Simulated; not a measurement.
Consider vertical energies of changing the electron count of C₂H₃BrClN, SMILES NC=C(Cl)Br (the DFT code, driven from Python).

Input file `c2h3brcln.xyz`:
```text
8

N     0.83310   -0.39830    1.06740
C    -0.35010   -0.04980    0.32610
C    -0.52900    0.06720   -1.01650
Cl    0.92700   -0.15420   -2.06860
Br   -2.13320    0.48150   -1.80540
H     0.83960    0.14040    1.95150
H     1.67300   -0.26770    0.51950
H    -1.16820    0.12370    0.97030
```

`c2h3brcln_ip.py`:
```python
"""Vertical ionisation energy and electron affinity of C2H3BrClN."""

from dataclasses import dataclass

import dft as az


@dataclass
class Settings:
    basis: str = "def2-SVPD"
    functional: str = "hf"


cfg = Settings()


def total_energy(molecule, charge=0, unpaired=0):
    calc = (
        molecule.calculation()
        .basis(gaussian=cfg.basis)
        .functional(cfg.functional)
        .accuracy("medium")
    )
    if charge:
        calc = calc.charge(charge)
    if unpaired:
        calc = calc.spin("collinear", total=unpaired)
    report = calc.run(threads=1, backend="cpu").report
    if report["published_state_doubts"]:
        print("  doubts:", report["published_state_doubts"])
    return report["free_energy_ev"]

geometry = az.Crystal.molecule_from_extxyz("c2h3brcln.xyz")

# total-energy differences at one geometry
parent = total_energy(geometry, 0, 0)
cation = total_energy(geometry, 1, 1)
print(f"E(N)   = {parent:.5f} eV")
print(f"E(N-1) = {cation:.5f} eV  (1 unpaired)")
print(f"vertical ionisation energy {cation - parent:.3f} eV")
anion = total_energy(geometry, -1, 1)
print(f"E(N+1) = {anion:.5f} eV  (1 unpaired)")
print(f"vertical electron affinity {parent - anion:.3f} eV" + ("" if anion < parent else " (unbound in this basis)"))
print(f"fundamental gap IP - EA = {cation + anion - 2 * parent:.3f} eV")
```

What does it cost to change the electron count at this fixed geometry?

At this unrelaxed geometry removing an electron costs 7.86 eV and an added one is unbound in this basis (by 1.81 eV).

What the script printed:

Output of `python c2h3brcln_ip.py`:
```text
E(N)   = -86076.66273 eV
E(N-1) = -86068.79984 eV  (1 unpaired)
vertical ionisation energy 7.863 eV
E(N+1) = -86074.84965 eV  (1 unpaired)
vertical electron affinity -1.813 eV (unbound in this basis)
fundamental gap IP - EA = 9.676 eV
```

The settings weren't tested for convergence. The geometry is a force-field or estimated start, not a minimum of this method, and the basis set is short of its limit. All parts are taken at fixed geometry, without zero-point energy. At an unrelaxed start these energies can be a whole eV from those at the minimum, and a small affinity can change sign. The expectation value of S² is noticeably off S(S+1) in at least one run, so that state is spin-contaminated. Hartree-Fock leaves correlation out, so bond, atomisation and ionisation energies come out well too low. A negative electron affinity means that the anion is unbound here; its size hangs on the basis and tends to about zero as the basis grows, and so does its part in any gap built on it. Hardware and time: 2.1 min on 1 thread of Arm Neoverse V1, on a shared host, peak memory 0.73 GiB.
